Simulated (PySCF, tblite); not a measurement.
# C4H5B2BrCl2: geometry, infrared bands and NMR shifts

Aim: predict the infrared bands and NMR shifts of C4H5B2BrCl2 (`ClB(Cl)CCC#CBBr`).

Programs: tblite 0.8.0 and PySCF 2.14.0, with density-fitted response routines of our own. Each step states its level of theory. These are calculated values for one molecule in the gas phase, unless marked as measured. Atoms are numbered from 0 throughout.

## 1. The molecule as given

14 atoms, charge 0, multiplicity 1; geometry from: force field or distance geometry start.

Bonds of the start (Å): Cl0–B1 1.85, B1–Cl2 1.86, B1–C3 1.60, C3–C4 1.51, C4–C5 1.46, C5–C6 1.23, C6–B7 1.54, B7–Br8 1.99, C3–H9 1.12, C3–H10 1.11, C4–H11 1.11, C4–H12 1.12, B7–H13 1.19.

## 2. Optimising the geometry with GFN2-xTB

The job: settings as JSON, then the geometry in Å.

```
{"job": {"kind": "relax", "xc": "GFN2-xTB", "basis": "xTB"}, "charge": 0, "multiplicity": 1}
Cl    -1.159800     1.929300    -0.889900
B     -1.563800     1.093800     0.715900
Cl    -2.818800     1.923900     1.802700
C     -1.643000    -0.497800     0.612400
C     -0.666000    -0.984300    -0.425900
C      0.680100    -0.571100    -0.036600
C      1.818200    -0.243200     0.293200
B      3.254300     0.143200     0.707400
Br     3.783300     2.059300     0.867200
H     -2.693800    -0.724500     0.285700
H     -1.463600    -0.987800     1.596000
H     -0.740100    -2.081400    -0.591400
H     -0.918200    -0.405700    -1.346200
H      4.130600    -0.654100     0.667400
```

Command:

```sh
$ OMP_NUM_THREADS=1 python probes_run.py task.json out
```

This one command runs all jobs of the session in turn.

What it wrote:

```text
step      E/eV     max force
  0    -728.50512    2.627
  1    -728.79737    2.070
  2    -728.96534    4.821
  3    -729.23972    0.993
  4    -729.27712    0.519
  5    -729.32760    0.535
  6    -729.34717    0.480
  7    -729.38344    0.540
  8    -729.40540    0.470
  9    -729.42760    0.324
 10    -729.43813    0.271
 11    -729.44493    0.220
 12    -729.44956    0.168
 13    -729.45294    0.141
 14    -729.45516    0.118
 15    -729.45697    0.111
 16    -729.45901    0.117
 17    -729.46117    0.127
 18    -729.46259    0.092
 19    -729.46327    0.065
 20    -729.46371    0.057
 21    -729.46424    0.082
 22    -729.46486    0.082
 23    -729.46539    0.065
 24    -729.46580    0.059
 25    -729.46624    0.062
 26    -729.46678    0.080
 27    -729.46724    0.068
 28    -729.46747    0.031
 29    -729.46758    0.030
 30    -729.46769    0.033
 31    -729.46784    0.041
 32    -729.46799    0.039
 33    -729.46812    0.027
 34    -729.46822    0.032
 35    -729.46835    0.029
 36    -729.46849    0.039
 37    -729.46863    0.038
 38    -729.46874    0.035
 39    -729.46888    0.033
 40    -729.46909    0.046
 41    -729.46943    0.070
 42    -729.46981    0.068
 43    -729.47014    0.043
 44    -729.47041    0.044
 45    -729.47069    0.050
 46    -729.47110    0.069
 47    -729.47169    0.077
 48    -729.47245    0.072
 49    -729.47323    0.082
 50    -729.47391    0.065
 51    -729.47455    0.062
 52    -729.47508    0.050
 53    -729.47538    0.060
 54    -729.47567    0.066
 55    -729.47593    0.047
 56    -729.47642    0.048
 57    -729.47661    0.041
 58    -729.47683    0.035
 59    -729.47701    0.033
 60    -729.47728    0.041
 61    -729.47753    0.041
 62    -729.47773    0.030
 63    -729.47789    0.035
 64    -729.47806    0.037
 65    -729.47826    0.032
 66    -729.47844    0.032
 67    -729.47854    0.024
 68    -729.47862    0.030
 69    -729.47871    0.026
 70    -729.47897    0.026
 71    -729.47915    0.030
 72    -729.47939    0.042
 73    -729.47962    0.045
 74    -729.47998    0.046
 75    -729.48055    0.063
 76    -729.48130    0.065
 77    -729.48198    0.065
 78    -729.48247    0.061
 79    -729.48257    0.101
 80    -729.48327    0.050
 81    -729.48376    0.066
 82    -729.48437    0.080
 83    -729.48471    0.065
 84    -729.48494    0.040
 85    -729.48509    0.026
 86    -729.48519    0.024
 87    -729.48527    0.027
 88    -729.48539    0.035
 89    -729.48556    0.042
 90    -729.48584    0.035
 91    -729.48616    0.034
 92    -729.48631    0.033
 93    -729.48642    0.038
 94    -729.48656    0.030
 95    -729.48668    0.034
 96    -729.48685    0.027
 97    -729.48691    0.021
 98    -729.48699    0.019
 99    -729.48705    0.018
100    -729.48724    0.021
101    -729.48737    0.031
102    -729.48744    0.025
103    -729.48749    0.050
104    -729.48758    0.027
105    -729.48771    0.027
106    -729.48805    0.039
107    -729.48824    0.117
108    -729.48853    0.055
109    -729.48880    0.038
110    -729.48902    0.052
111    -729.48918    0.043
112    -729.48946    0.057
113    -729.48966    0.049
114    -729.48977    0.026
115    -729.48986    0.027
116    -729.48996    0.043
117    -729.49009    0.047
118    -729.49027    0.043
119    -729.49050    0.045
120    -729.49070    0.031
121    -729.49080    0.019
122    -729.49087    0.017
123    -729.49097    0.025
124    -729.49109    0.030
125    -729.49123    0.044
126    -729.49142    0.053
127    -729.49166    0.043
128    -729.49183    0.031
129    -729.49195    0.023
130    -729.49202    0.018
131    -729.49206    0.013
132    -729.49209    0.016
133    -729.49212    0.016
134    -729.49210    0.029
135    -729.49214    0.010
```

Along the way: (not every step is listed)

```tsv
step	energy from step 0 (eV)	largest force (eV/Å)
0	0.0000	2.6275
1	-0.2922	2.0704
2	-0.4602	4.8206
3	-0.7346	0.9926
4	-0.7720	0.5192
5	-0.8225	0.5348
6	-0.8420	0.4804
7	-0.8783	0.5403
8	-0.9003	0.4701
20	-0.9586	0.0570
32	-0.9629	0.0393
44	-0.9653	0.0436
56	-0.9713	0.0482
68	-0.9735	0.0302
80	-0.9781	0.0501
92	-0.9812	0.0328
104	-0.9825	0.0270
116	-0.9848	0.0431
128	-0.9867	0.0308
130	-0.9869	0.0179
131	-0.9869	0.0128
132	-0.9870	0.0158
133	-0.9870	0.0163
134	-0.9870	0.0292
135	-0.9870	0.0100
```

Distances of close pairs at the start and the end, largest changes first:

```tsv
bond	before (Å)	after (Å)	change (Å)
B1–Cl2	1.856	1.717	-0.139
Cl0–B1	1.855	1.716	-0.138
B7–Br8	1.994	1.874	-0.120
C6–B7	1.544	1.492	-0.052
C3–C4	1.506	1.540	+0.034
C3–H9	1.124	1.095	-0.029
C4–H12	1.116	1.093	-0.022
C3–H10	1.113	1.093	-0.020
```

The next job starts from the end point, and lists it.

## 3. Vibrational analysis with GFN2-xTB

The job: settings as JSON, then the geometry in Å.

```
{"job": {"kind": "ir", "xc": "GFN2-xTB", "basis": "xTB"}, "charge": 0, "multiplicity": 1}
Cl    -1.001447     2.017846    -0.867171
B     -1.710020     1.192434     0.460527
Cl    -2.516460     2.114515     1.663644
C     -1.654803    -0.395566     0.577083
C     -0.649550    -1.081392    -0.366735
C      0.700750    -0.654041    -0.090147
C      1.824142    -0.283820     0.165955
B      3.178579     0.237033     0.513660
Br     3.352084     1.408987     1.966026
H     -2.649354    -0.804676     0.373341
H     -1.426930    -0.685129     1.606294
H     -0.702965    -2.167629    -0.249044
H     -0.884970    -0.841282    -1.407212
H      4.140265    -0.057753    -0.088361
```

What it wrote:

```text
mode    cm-1     km/mol
  1      13.2      0.13
  2      14.7      0.83
  3      32.8      1.26
  4      66.1      3.52
  5     134.5      1.68
  6     172.8      0.31
  7     189.5      2.39
  8     241.4      5.43
  9     297.2      2.65
 10     332.8      5.06
 11     359.6      0.74
 12     368.9      2.05
 13     484.2      0.71
 14     525.3      0.15
 15     657.5     21.22
 16     661.0    108.14
 17     746.9     92.00
 18     762.2     92.76
 19     827.5      6.75
 20     903.3     44.07
 21     976.6     34.67
 22    1016.8     44.70
 23    1063.7    108.57
 24    1105.5      7.47
 25    1158.7      7.31
 26    1219.6     52.00
 27    1292.7     15.05
 28    1318.0     19.51
 29    1427.5     16.20
 30    1447.0     20.37
 31    2296.5    313.53
 32    2630.5     93.45
 33    2946.7      6.74
 34    2947.9     23.38
 35    2965.5     13.17
 36    2980.0     17.83
```

The strongest bands and the atoms that carry them (share of the mass-weighted mode):

```tsv
cm⁻¹	km/mol	atoms
661	108.1	H13 57 %, B7 36 %
747	92.0	B7 23 %, C3 19 %, H9 14 %, B1 14 %
762	92.8	B1 70 %
1017	44.7	H13 54 %, H9 11 %
1064	108.6	H13 20 %, C3 19 %, H9 16 %, C4 15 %
1220	52.0	B7 28 %, C6 17 %, C5 17 %, H11 15 %
2296	313.5	C5 51 %, C6 47 %
2630	93.5	H13 92 %
```

## 4. NMR shieldings: PBE0/pcSseg-1

Settings changed since step 3:

```diff
@@ -1,2 +1,2 @@
-{"job": {"kind": "ir", "xc": "GFN2-xTB", "basis": "xTB"}, "charge": 0, "multiplicity": 1}
+{"job": {"kind": "nmr", "xc": "PBE0", "basis": "pcSseg-1"}, "charge": 0, "multiplicity": 1}
 Cl    -1.001447     2.017846    -0.867171
```

With the program's defaults for keys left out, this is: GIAO PBE0/pcSseg-1 NMR shielding, non-relativistic, gas phase.

What it wrote:

```text
coarse grid: 63408 points
cycle   1  E = -3698.5043451039  dE =  9.826e-03  |g| = 7.952e-01  |ddm| = 3.982e+00
cycle   2  E = -3698.4933683899  dE =  1.098e-02  |g| = 5.968e-01  |ddm| = 9.550e-01
cycle   3  E = -3698.5399407654  dE = -4.657e-02  |g| = 2.875e-01  |ddm| = 6.611e-01
cycle   4  E = -3698.5576844732  dE = -1.774e-02  |g| = 1.100e-01  |ddm| = 2.730e-01
cycle   5  E = -3698.5607176007  dE = -3.033e-03  |g| = 1.558e-02  |ddm| = 1.019e-01
cycle   6  E = -3698.5607801492  dE = -6.255e-05  |g| = 4.153e-03  |ddm| = 1.879e-02
cycle   7  E = -3698.5607846186  dE = -4.469e-06  |g| = 1.172e-03  |ddm| = 5.102e-03
final grid: 130680 points
cycle   8  E = -3698.5607914559  dE =  1.769e-07  |g| = 1.459e-03  |ddm| = 3.707e-03
cycle   9  E = -3698.5607908529  dE =  6.030e-07  |g| = 2.083e-03  |ddm| = 3.631e-03
cycle  10  E = -3698.5607919515  dE = -1.099e-06  |g| = 4.849e-04  |ddm| = 2.205e-03
cycle  11  E = -3698.5607920094  dE = -5.794e-08  |g| = 4.687e-05  |ddm| = 3.553e-04
cycle  12  E = -3698.5607920099  dE = -5.484e-10  |g| = 8.296e-06  |ddm| = 4.875e-05
converged SCF energy = -3698.5607920099

GIAO shielding tensors (ppm)
atom      isotropic    diamagn.    paramagn.     s11        s22        s33       span
  0 Cl     660.743    1148.944    -488.200    351.291    688.683    942.256    590.965
  1 B       36.842     189.035    -152.193     -5.595     29.993     86.129     91.723
  2 Cl     662.907    1146.532    -483.625    360.387    729.373    898.960    538.574
  3 C      155.005     252.445     -97.441    138.280    155.391    171.343     33.063
  4 C      166.196     247.850     -81.654    158.994    166.739    172.855     13.861
  5 C       39.815     272.772    -232.958    -23.893     -9.541    152.878    176.771
  6 C       86.464     258.530    -172.066     -6.516      1.107    264.802    271.317
  7 B       42.403     193.417    -151.014     -3.507     11.395    119.319    122.826
  8 Br    1989.399    3124.515   -1135.116   1129.099   2034.410   2804.687   1675.588
  9 H       30.153      28.874       1.280     25.099     29.201     36.160     11.061
 10 H       29.666      30.878      -1.212     25.616     30.033     33.350      7.733
 11 H       28.911      28.226       0.685     23.435     27.219     36.079     12.645
 12 H       28.663      29.503      -0.840     25.847     26.475     33.667      7.820
 13 H       25.176      28.040      -2.863     23.088     24.045     28.397      5.308
```

Wall time 48 s (1 thread of Arm Neoverse V1, shared host); peak memory 0.91 GiB.

Shifts follow as δ = σ(reference) − σ, with reference shieldings (ppm) from runs at the same level and on the same kind of geometry: 1H TMS 31.72, 13C TMS 186.9, 11B BF3·OEt2 100.1, 35Cl HCl 950, 79Br HBr 2622. The references are single molecules in the gas phase. Atoms listed in one row are averaged.

```tsv
atoms	environment	σ (ppm)	δ (ppm)	δ scaled to CDCl3
C5	alkyne carbon	39.8	147.1	141.7
C6	alkyne carbon	86.5	100.5	96.1
C3	sp3 CH2 bonded to B	155.0	31.9	29.2
C4	propargylic sp3 CH2	166.2	20.7	18.3
H13	hydrogen on a boron bonded to C, Br	25.18	6.54	–
H11, H12	hydrogen on a propargylic sp3 CH2	28.79	2.93	2.87
H9, H10	hydrogen on an sp3 CH2 bonded to B	29.91	1.81	1.81
Cl0, Cl2	chlorine bonded to B	662	288	–
B1	boron bonded to C, 2 Cl	36.8	63.2	–
B7	boron bonded to C, Br, H	42.4	57.7	–
Br8	bromine bonded to B	1989	633	–
```

The scaled column applies a straight-line fit of computed shieldings to shifts measured in CDCl3, with any fitted terms for Cl, Br or S neighbours (root-mean-square error 0.16 ppm for H, 1.9 ppm for C).

Charges from the same density, by scheme (e):

```tsv
atoms	Mulliken	IAO	Hirshfeld	ESP fit
Cl0, Cl2	-0.16	-0.03	-0.04	-0.08
B1	0.46	0.15	0.17	0.13
C3	-0.43	-0.41	-0.14	0.02
C4	-0.16	-0.27	-0.05	0.01
C5	-0.05	0.03	0.00	-0.12
C6	-0.28	-0.18	-0.15	-0.13
B7	0.30	-0.01	0.12	0.17
Br8	-0.20	0.02	-0.04	-0.09
```

Mayer bond orders: Cl0–B1 1.20, B1–Cl2 1.18, B1–C3 1.00, C3–C4 1.05, C4–C5 1.07, C5–C6 2.54, C6–B7 1.17, B7–Br8 1.12.

## 5. Summary of results

| quantity | value |
| --- | --- |
| strongest single infrared mode (GFN2-xTB) | 2296 cm⁻¹, 314 km/mol |
| zero-point energy (GFN2-xTB) | 52.3 kcal/mol |
| 13C shifts against TMS (PBE0/pcSseg-1) | 147.1, 100.5, 31.9, 20.7 ppm |
| 1H shifts against TMS (PBE0/pcSseg-1, means over atoms taken as alike) | 6.54, 2.93, 1.81 ppm |
| 35Cl shifts against HCl (PBE0/pcSseg-1, means over atoms taken as alike) | 288 ppm |
| 11B shifts against BF3·OEt2 (PBE0/pcSseg-1) | 63.2, 57.7 ppm |
| 79Br shifts against HBr (PBE0/pcSseg-1) | 633 ppm |

What this shows: Over 135 steps the energy fell by 0.987 eV; of the close pairs, B1–Cl2 changed most, 1.856 to 1.717 Å. All 36 modes are real, so the xTB geometry is a minimum. The strongest single mode, at 2296 cm⁻¹, moves mainly C5 and C6. GFN2-xTB is a fitted tight-binding method: band positions and strengths are rough. Its intensities can rank the bands wrongly. At PBE0/pcSseg-1: The widest tensor belongs to Br8: span 1676 ppm, with a paramagnetic part of -1135 ppm. Spin-orbit coupling is left out, which matters for shieldings and couplings at and beside the heavy atoms.
